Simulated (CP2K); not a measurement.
**IPEA1-xTB run of BNH2Cl2 (SMILES NB(Cl)Cl)**

Aim: the vertical electron affinity of BNH2Cl2 at IPEA1-xTB, from 2 runs. 

Program for the calculation: CP2K 2026.2.

1 further run of the same task is left out (it didn't finish).

## 1. Starting point

BNH2Cl2 has 6 atoms, charge 0, and is taken as a singlet. SMILES: `NB(Cl)Cl`. The coordinates come from a GFN2-xTB relaxation.

Bond lengths: B1–Cl2 1.734 Å, B1–Cl3 1.733 Å, B1–N4 1.386 Å, N4–H5 1.006 Å, N4–H6 1.006 Å. Angles: Cl2–B1–Cl3 120.4°, Cl2–B1–N4 119.7°, Cl3–B1–N4 119.8°, B1–N4–H5 123.3°, B1–N4–H6 123.0°, H5–N4–H6 113.7°.

## 2. Energy and forces at IPEA1-xTB

Contents of mol.inp:

```
&GLOBAL
 PROJECT_NAME mol
 RUN_TYPE ENERGY_FORCE
 PRINT_LEVEL MEDIUM
&END GLOBAL
&FORCE_EVAL
 METHOD QS
 &DFT
  # Quickstep
  &QS
   METHOD XTB
   EPS_DEFAULT 1.0E-10
   &XTB
    GFN_TYPE TBLITE
    &TBLITE
     METHOD IPEA1
    &END TBLITE
    CHECK_ATOMIC_CHARGES F
   &END XTB
  &END QS
  &POISSON
   PERIODIC NONE
   POISSON_SOLVER ANALYTIC
  &END POISSON
  # self-consistent field
  &SCF
   SCF_GUESS ATOMIC
   EPS_SCF 1.0E-07
   MAX_SCF 150
   ADDED_MOS 8
   &DIAGONALIZATION
    ALGORITHM STANDARD
   &END DIAGONALIZATION
   &MIXING
    METHOD DIRECT_P_MIXING
    ALPHA 0.4
   &END MIXING
  &END SCF
  &PRINT
   &MOMENTS
    PERIODIC F
    REFERENCE COM
    MAX_MOMENT 1
   &END MOMENTS
   &MO ON
    ENERGIES T
    OCCUPATION_NUMBERS T
    NDIGITS 6
    &EACH
     QS_SCF 0
    &END EACH
    ADD_LAST NUMERIC
   &END MO
   &HIRSHFELD OFF
   &END HIRSHFELD
  &END PRINT
 &END DFT
 # atoms, cell and kinds
 &SUBSYS
  &CELL
   ABC 11.3 11.5 8.9
   PERIODIC NONE
  &END CELL
  &COORD
   SCALED T
   B    0.49942788   0.52672304   0.49956629
   Cl   0.64745354   0.52902739   0.55094944
   Cl   0.42767389   0.65405783   0.44905056
   N    0.43826947   0.42226478   0.49874157
   H    0.35254646   0.41547435   0.46938539
   H    0.47567920   0.34594217   0.52699438
  &END COORD
 &END SUBSYS
 &PRINT
  &FORCES ON
  &END FORCES
 &END PRINT
&END FORCE_EVAL
```

Run with:

```
OMP_NUM_THREADS=1 cp2k.psmp mol.inp > mol.out
```

What it wrote:

```text
CP2K| version string:                                       CP2K version 2026.2
 CP2K| Input file name                                                   mol.inp

 GLOBAL| Basis set file name                                           BASIS_SET
 GLOBAL| Potential file name                                           POTENTIAL
 GLOBAL| Coordinate file name                                      __STD_INPUT__
 GLOBAL| Method name                                                        CP2K
 GLOBAL| Project name                                                        mol
 GLOBAL| Run type                                                   ENERGY_FORCE
 GLOBAL| FFT library                                                       FFTW3
 GLOBAL| Diagonalization library                                       ScaLAPACK
 GLOBAL| Global print level                                               MEDIUM
 GLOBAL| Total number of message passing processes                             1
 GLOBAL| Number of threads for this process                                    1
 GLOBAL| CPU model name                                                  UNKNOWN

 CELL| Volume [angstrom^3]:                                          1156.555000
 CELL| Vector a [angstrom]:      11.300     0.000     0.000   |a| =    11.300000
 CELL| Vector b [angstrom]:       0.000    11.500     0.000   |b| =    11.500000
 CELL| Vector c [angstrom]:       0.000     0.000     8.900   |c| =     8.900000
 CELL| Angle (b,c), alpha [degree]:                                    90.000000
 CELL| Angle (a,c), beta  [degree]:                                    90.000000
 CELL| Angle (a,b), gamma [degree]:                                    90.000000
 CELL| Numerically orthorhombic:                                             YES
 CELL| Periodicity                                                          NONE

 GENERATE|  Preliminary Number of Bonds generated:                             0
 GENERATE|  Achieved consistency in connectivity generation.

                  #####   #####        #     #   #     #       #
                 #     # #     #      #    ##### #     #   # #####  ####
                 #     # #           #       #   ###   #       #   #    #
                 #     #  #####     #        #   #  #  #   #   #   ######
                 #   # #       #   #         #   #   # #   #   #   #
                 #    #  #     #  #          #   #  #  # # #   #    #   #
                  #### #  #####  #           #   ###   ##  #   #     ###

                                   IPEA1-xTB
                                 Version 0.0

 xTB| Parameter file                                             xTB1_parameters
 xTB| Basis expansion STO-NG                                                   6
 xTB| Basis expansion STO-NG for Hydrogen                                      4
 xTB| Repulsive pair potential accuracy                               0.1000E-09
 xTB| Repulsive enhancement factor                                      0.000000
 xTB| Halogen interaction potential                                            T
 xTB| Halogen interaction potential cutoff radius                         20.000
 xTB| Nonbonded interactions                                                   F
 xTB| vdW potential type:                                              DFTD3(BJ)
 xTB| D3 Dispersion: Parameter                                         dftd3.dat
 xTB| Huckel constants ks kp kd                        1.850     2.250     2.000
 xTB| Huckel constants ksp k2sh                                  2.080     2.850
 xTB| Mataga-Nishimoto exponent                                            2.000
 xTB| Repulsion potential exponent                                         1.500
 xTB| Coordination number scaling kcn(s) kcn(p) kc     0.006    -0.003    -0.005
 xTB| Electronegativity scaling                                           -0.007
 xTB| Halogen potential scaling kxr kx2                          1.300     0.440
 xTB| SCC mixer:                                                       AUTO
 xTB| tblite accuracy:                                                 1.000E+00
 xTB| tblite SCC mixer damping:                                            0.400
 xTB| tblite SCC mixer iterations:                                           250
 xTB| tblite SCC mixer memory:                                               250
 xTB| tblite SCC mixer solver:                                         GVD
 xTB| tblite SCC mixer omega0:                                         1.000E-02
 xTB| tblite SCC mixer min weight:                                     1.000E+00
 xTB| tblite SCC mixer max weight:                                     1.000E+05
 xTB| tblite SCC mixer weight factor:                                  1.000E-02

 ATOMIC KIND INFORMATION

  1. Atomic kind: B                                     Number of atoms:       1

     Orbital Basis Set                                                 B _STO-9G

       Number of orbital shell sets:                                           3
       Number of orbital shells:                                               3
       Number of primitive Cartesian functions:                               21
       Number of Cartesian basis functions:                                    5
       Number of spherical basis functions:                                    5
       Norm type:                                                              3

     AE Potential information for                                          Boron
       Gaussian exponent of the core charge distribution:               2.974420
       Electronic configuration (s p d ...):                       2   1   0   0

[... 108 lines left out ...]
 Number of electrons:                                                         24
 Number of occupied orbitals:                                                 12
 Number of molecular orbitals:                                                32

 Number of orbital functions:                                                 32
 Number of independent orbital functions:                                     32

 SCF WAVEFUNCTION OPTIMIZATION

  Step     Update method      Time    Convergence         Total energy    Change
  ------------------------------------------------------------------------------
     1 TBLite/Diag 0.40E+00    0.0     1.40599350       -13.3865459625 -1.34E+01
     2 TBLite/Diag 0.40E+00    0.0     1.54929282       -14.6139884272 -1.23E+00
     3 TBLite/Diag 0.40E+00    0.0     0.21281539       -15.2828039143 -6.69E-01
     4 TBLite/Diag 0.40E+00    0.0     0.04202686       -15.3357043897 -5.29E-02
     5 TBLite/Diag 0.40E+00    0.0     0.03556363       -15.3619287161 -2.62E-02
     6 TBLite/Diag 0.40E+00    0.0     0.08437576       -15.3904747526 -2.85E-02
     7 TBLite/Diag 0.40E+00    0.0     0.01753679       -15.3917383842 -1.26E-03
     8 TBLite/Diag 0.40E+00    0.0     0.00480104       -15.3919040770 -1.66E-04
     9 TBLite/Diag 0.40E+00    0.0     0.00718652       -15.3919364126 -3.23E-05
    10 TBLite/Diag 0.40E+00    0.0     0.00184512       -15.3919431109 -6.70E-06
    11 TBLite/Diag 0.40E+00    0.0     0.00014392       -15.3919431797 -6.88E-08
    12 TBLite/Diag 0.40E+00    0.0     0.00002706       -15.3919431808 -1.10E-09
    13 TBLite/Diag 0.40E+00    0.0     0.00000114       -15.3919431808 -1.29E-11
    14 TBLite/Diag 0.40E+00    0.0     0.00000100       -15.3919431808 -2.70E-12
    15 TBLite/Diag 0.40E+00    0.0     0.00000003       -15.3919431808  1.60E-14

  *** SCF run converged in    15 steps ***

  Core Hamiltonian energy:                                    -15.56716488632561
  Repulsive potential energy:                                   0.13730048144250
  Electrostatic energy:                                         0.03991447841453
  Self-consistent dispersion energy:                            0.00000000000000
  Non-self consistent dispersion energy:                       -0.00199325436854
  Correction for halogen bonding:                               0.00000000000000
  Electronic entropic energy:                                  -0.00000000000000
  Fermi energy:                                                -0.27794514863837

  Total energy:                                               -15.39194318083712
  Total energy (extrapolated to T->0):                        -15.39194318083712

 MULLIKEN POPULATION ANALYSIS

  # Atom   Element   Kind        Atomic population                    Net charge
       1     B          1                 2.902207                      0.097793
       2     Cl         2                 7.123322                     -0.123322
       3     Cl         2                 7.122442                     -0.122442
       4     N          3                 5.278068                     -0.278068
       5     H          4                 0.786944                      0.213056
       6     H          4                 0.787018                      0.212982
 # Total charge                          24.000000                      0.000000

 TB_DIPOLE| Dipole type                                             non-periodic
 TB_DIPOLE| Ref. Point [Bohr]      11.03078326      12.07782051       8.40481348
 TB_DIPOLE| Moment [a.u.]          -0.61531274      -1.06560301      -0.00858819
 TB_DIPOLE| Moment [Debye]         -1.56396882      -2.70849242      -0.02182899
 TB_DIPOLE| Derivative [a.u.]       0.00000000       0.00000000       0.00000000

 MO| EIGENVALUES AND OCCUPATION NUMBERS
 MO|
 MO|  Index      Eigenvalue [a.u.]        Eigenvalue [eV]             Occupation
 MO|      1              -0.991746             -26.986783               2.000000
 MO|      2              -0.972163             -26.453887               2.000000
 MO|      3              -0.967284             -26.321131               2.000000
[... 28 lines of this table left out ...]
 MO|     32               8.555542             232.808138               0.000000
 MO| Sum:                                                              24.000000
 MO| E(Fermi):           -0.277945 a.u.         -7.563272 eV
 MO| Band gap:            0.235707 a.u.          6.413913 eV

 ENERGY| Total FORCE_EVAL ( QS ) energy [hartree]            -15.391943180837117

 FORCES| Atomic forces [hartree/bohr]
 FORCES|   Atom     x               y               z               |f|
 FORCES|      1  1.38500589E-02  2.32710997E-02  1.54931078E-04   2.70812152E-02
 FORCES|      2 -2.10481882E-02  3.53242320E-03 -6.25915248E-03   2.22414305E-02
 FORCES|      3  1.32646548E-02 -1.61386217E-02  6.15379858E-03   2.17778653E-02
 FORCES|      4  4.86716829E-03  8.65759144E-03 -4.07618040E-05   9.93201280E-03
 FORCES|      5 -1.16781235E-02 -5.90486484E-03 -2.24404488E-03   1.32771132E-02
 FORCES|      6  7.44429602E-04 -1.34176278E-02  2.23522951E-03   1.36228911E-02
 FORCES| Sum    -2.11202583E-16  2.91433544E-16 -4.77048956E-18
 FORCES| Total atomic force                                       3.59948329E-16

 MEMORY| Estimated peak process memory [MiB]                                 143

 -------------------------------------------------------------------------------
 ----                             MULTIGRID INFO                            ----
 -------------------------------------------------------------------------------
 total grid count     :          4830              cutoff [a.u.]            1.00

 -------------------------------------------------------------------------------
 -                                                                             -
 -                                T I M I N G                                  -
 -                                                                             -
 -------------------------------------------------------------------------------
 SUBROUTINE                       CALLS  ASD         SELF TIME        TOTAL TIME
                                MAXIMUM       AVERAGE  MAXIMUM  AVERAGE  MAXIMUM
 CP2K                                 1  1.0    0.003    0.003    0.033    0.033
 qs_forces                            1  2.0    0.000    0.000    0.024    0.024
 qs_energies                          1  3.0    0.000    0.000    0.021    0.021
 scf_env_do_scf                       1  4.0    0.000    0.000    0.017    0.017
 scf_env_do_scf_inner_loop           15  5.0    0.001    0.001    0.017    0.017
 qs_scf_new_mos                      15  6.0    0.000    0.000    0.014    0.014
 cp_dbcsr_plus_fm_fm_t               17  7.9    0.000    0.000    0.008    0.008
 calculate_dm_sparse                 16  7.0    0.000    0.000    0.008    0.008
 dbcsr_multiply_generic              17  8.9    0.000    0.000    0.006    0.006
 qs_init_subsys                       1  2.0    0.002    0.002    0.005    0.005
 make_m2s                            34  9.9    0.000    0.000    0.003    0.003
 eigensolver                         16  7.0    0.001    0.001    0.003    0.003
 copy_dbcsr_to_fm                    31  7.4    0.000    0.000    0.003    0.003
 dbcsr_complete_redistribute         65  9.2    0.001    0.001    0.002    0.002
 qs_diis_b_step                      14  7.0    0.000    0.000    0.002    0.002
 -------------------------------------------------------------------------------

 -------------------------------------------------------------------------------
```

Run time: 0.3 s. Hardware: 1 thread of Arm Neoverse V2, shared host.

(Continued in part 2 of 2.)
